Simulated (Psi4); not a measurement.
# CHClGaNO (SMILES O=C=[N][GaH][Cl]) at DSD-PBEP86/6-31G(d) (density fitting for correlation, spherical functions)

What is the energy change on altering one bond length of CHClGaNO at DSD-PBEP86/6-31G* (density fitting for correlation, spherical functions)? 

Program for the calculation: Psi4 1.11.

4 further runs of the same task are left out: 3 that didn't finish, 1 set aside as unsound or not needed. Runs told in other sessions of the task aren't counted.

**1. The structure to begin with**

CHClGaNO: 6 atoms, total charge 0, spin state singlet. As SMILES, `O=C=[N][GaH][Cl]`. Geometry: relaxed at PBE0-D4/def2-TZVP. This is one conformer, not always the lowest.

Bond lengths: O1–C2 1.163 Å, C2–N3 1.203 Å, N3–Ga4 1.824 Å, Ga4–Cl5 2.132 Å, Ga4–H6 1.540 Å. Angles: O1–C2–N3 176.4°, C2–N3–Ga4 142.4°, N3–Ga4–Cl5 115.2°, N3–Ga4–H6 121.8°, Cl5–Ga4–H6 123.0°.

**2. The energy at DSD-PBEP86/6-31G(d) (density fitting for correlation, spherical functions)**

chclgano.json reads:

```json
{
 "schema_name": "qcschema_input",
 "schema_version": 1,
 "molecule": {
  "schema_name": "qcschema_molecule",
  "schema_version": 2,
  "symbols": ["O", "C", "N", "Ga", "Cl", "H"],
  "geometry": [-1.32318623, -4.96355464, -1.31657219, -1.30731253, -2.80813302, -0.88363594, -1.43014473, -0.57579955, -0.46846311, 0.46959694, 2.12480805, 0.52099749, 4.3414568, 1.31260377, 1.28085637, -0.6706638, 4.78932189, 0.77988997],
  "molecular_charge": 0,
  "molecular_multiplicity": 1,
  "fix_symmetry": "c1",
  "fix_com": true,
  "fix_orientation": true
 },
 "driver": "energy",
 "model": {
  "method": "dsd-pbep86",
  "basis": "6-31G*"
 },
 "keywords": {
  "puream": true,
  "e_convergence": 1e-09,
  "d_convergence": 1e-08,
  "scf_type": "pk",
  "dft_radial_points": 99,
  "dft_spherical_points": 590,
  "num_frozen_docc": 17
 }
}
```

On the command line:

```
psi4 --qcschema chclgano.json -n 1 --memory 2200MB
```

stdout:

```text
[...]
  Running in c1 symmetry.
[...]
  Nuclear repulsion =  378.168383066356114
[...]
  Multiplicity = 1
[...]
  Nalpha       = 35
  Nbeta        = 35
[...]
    Number of basis functions: 94
[...]
   @RKS iter   1: -2549.98405023957412   -2.62293e+00   2.91493e-02 DIIS/ADIIS
[...]
   @RKS iter  13: -2551.63079935376572   -9.09495e-12   7.50841e-09 DIIS
[...]
    Orbital Energies [Eh]
    ---------------------
    Doubly Occupied:
       1A   -376.708696     2A   -103.663838     3A    -47.488435
       4A    -41.961685     5A    -41.958314     6A    -41.957539
       7A    -20.126253     8A    -15.159089     9A    -11.032772
      10A    -10.178448    11A     -7.743397    12A     -7.740321
      13A     -7.739801    14A     -6.181561    15A     -4.341538
      16A     -4.336077    17A     -4.333847    18A     -1.352645
      19A     -1.169997    20A     -1.151986    21A     -1.146630
      22A     -1.143400    23A     -1.143278    24A     -1.121279
      25A     -0.993615    26A     -0.695331    27A     -0.644961
      28A     -0.589693    29A     -0.588647    30A     -0.529022
      31A     -0.469432    32A     -0.437053    33A     -0.424436
      34A     -0.404160    35A     -0.401617
[...]
  @RKS Final Energy: -2551.63079935376572
   => Energetics <=
    Nuclear Repulsion Energy =            378.1683830663561139
    One-Electron Energy =               -4300.5463125833275626
    Two-Electron Energy =                1406.0946879397911289
    DFT Exchange-Correlation Energy =     -35.3475577765853046
    Empirical Dispersion Energy =           0.0000000000000000
    VV10 Nonlocal Energy =                  0.0000000000000000
    Total Energy =                      -2551.6307993537657239
[...]
 Multipole Moments:
 ------------------------------------------------------------------------------------
     Multipole            Electronic (a.u.)      Nuclear  (a.u.)        Total (a.u.)
 ------------------------------------------------------------------------------------
 L = 1.  Multiply by 2.5417464519 to convert [e a0] to [Debye]
 Dipole X            :        -59.5680729           59.2512288           -0.3168441
 Dipole Y            :        -31.3791053           32.3848034            1.0056982
 Dipole Z            :        -19.4670099           19.5917355            0.1247256
 Magnitude           :                                                    1.0617794
[...]
```

The result, in JSON:

```text
{
 "driver": "energy",
 "model": {
  "method": "dsd-pbep86",
  "basis": "6-31G*"
 },
 "success": true,
 "return_result": -2552.0566064307536,
 "properties": {
  "calcinfo_nbasis": 94,
  "calcinfo_nmo": 94,
  "calcinfo_nalpha": 35,
  "calcinfo_nbeta": 35,
  "calcinfo_natom": 6,
  "nuclear_repulsion_energy": 378.1683830663561,
  "return_energy": -2552.0566064307536,
  "scf_one_electron_energy": -4300.546312583328,
  "scf_two_electron_energy": 1406.0946879397911,
  "scf_xc_energy": -35.347557776585305,
  "scf_dipole_moment": [-0.31684406681795707, 1.005698154369167, 0.12472558253098498],
  "scf_total_energy": -2551.6307993537657,
  "scf_iterations": 13
 }
}
```

Run time: 8.7 s. Hardware: 1 thread of Intel Xeon 6975P-C (Granite Rapids), shared host; peak memory 1 GiB.

**3. The distorted shape at the same level**

chclgano.dat reads:

```
memory 2200 MB

molecule system {
  0 1
  O     -1.33588519    -6.68781823    -1.66290608
  C     -1.30731253    -2.80813302    -0.88363594
  N     -1.43014473    -0.57579955    -0.46846311
  Ga     0.46959694     2.12480805     0.52099749
  Cl     4.34145680     1.31260377     1.28085637
  H     -0.67066380     4.78932189     0.77988997
  units au
  symmetry c1
  no_reorient
  no_com
}

set puream true
set e_convergence 1e-09
set d_convergence 1e-08
set scf_type pk
set dft_radial_points 99
set dft_spherical_points 590
set num_frozen_docc 17

E = energy("dsd-pbep86/6-31G*")
```

On the command line:

```
psi4 chclgano.dat chclgano.out -n 1
```

chclgano.out:

```text
[...]
  Running in c1 symmetry.
[...]
  Nuclear repulsion =  356.605663211788283
[...]
  Multiplicity = 1
[...]
  Nalpha       = 35
  Nbeta        = 35
[...]
    Number of basis functions: 94
[...]
   @RKS iter   1: -2549.41931860466093   -3.02219e+00   2.99277e-02 ADIIS/DIIS
[...]
   @RKS iter  18: -2551.38053422727990   -7.73070e-12   4.40858e-09 DIIS
[...]
    Orbital Energies [Eh]
    ---------------------
    Doubly Occupied:
       1A   -376.735161     2A   -103.679640     3A    -47.514849
       4A    -41.988082     5A    -41.984608     6A    -41.984074
       7A    -20.121082     8A    -15.200983     9A    -11.000076
      10A    -10.194035    11A     -7.759065    12A     -7.755850
      13A     -7.755275    14A     -6.207931    15A     -4.367795
      16A     -4.362316    17A     -4.360308    18A     -1.199479
      19A     -1.177166    20A     -1.172725    21A     -1.169721
      22A     -1.169533    23A     -1.148530    24A     -1.072070
      25A     -1.008715    26A     -0.725515    27A     -0.558390
      28A     -0.515810    29A     -0.501415    30A     -0.483957
      31A     -0.462330    32A     -0.446552    33A     -0.435102
      34A     -0.413231    35A     -0.413060
[...]
  @RKS Final Energy: -2551.38053422727990
   => Energetics <=
    Nuclear Repulsion Energy =            356.6056632117882828
    One-Electron Energy =               -4257.0038462472475658
    Two-Electron Energy =                1384.2830186490905362
    DFT Exchange-Correlation Energy =     -35.2653698409111627
    Empirical Dispersion Energy =           0.0000000000000000
    VV10 Nonlocal Energy =                  0.0000000000000000
    Total Energy =                      -2551.3805342272798953
[...]
 Multipole Moments:
 ------------------------------------------------------------------------------------
     Multipole            Electronic (a.u.)      Nuclear  (a.u.)        Total (a.u.)
 ------------------------------------------------------------------------------------
 L = 1.  Multiply by 2.5417464519 to convert [e a0] to [Debye]
 Dipole X            :        -59.3179416           59.1496371           -0.1683044
 Dipole Y            :        -16.6491730           18.5906947            1.9415217
 Dipole Z            :        -16.4747002           16.8210644            0.3463642
 Magnitude           :                                                    1.9793436
[...]
```

Wall time 9.9 s (1 thread of Intel Xeon 6975P-C (Granite Rapids), shared host); peak memory 0.99 GiB.

**4. What came out**

Level: DSD-PBEP86/6-31G* (density fitting for correlation, spherical functions), 17 core orbitals frozen.

| quantity | value |
| --- | --- |
| first shape: total energy | -2552.05661 Eh |
| first shape: HOMO energy (SCF part's orbitals) | -10.93 eV |
| first shape: LUMO energy (SCF part's orbitals) | -0.13 eV |
| first shape: HOMO–LUMO gap (SCF part's orbitals) | 10.80 eV |
| distorted shape: total energy | -2551.78692 Eh |
| distorted shape: HOMO energy (SCF part's orbitals) | -11.24 eV |
| distorted shape: LUMO energy (SCF part's orbitals) | -0.79 eV |
| distorted shape: HOMO–LUMO gap (SCF part's orbitals) | 10.45 eV |
| energy change with the O1–C2 bond stretched from 1.163 to 2.094 Å | 7.338 eV |

In words: With the O1–C2 bond stretched from 1.163 to 2.094 Å the energy rises by 7.34 eV (708 kJ/mol). The first shape isn't relaxed at this level, so the change isn't measured from a minimum. A restricted reference can't describe the breaking bond well at this length. With no_com the log's rotational constants are taken about the origin, not the centre of mass, so they aren't the molecule's.
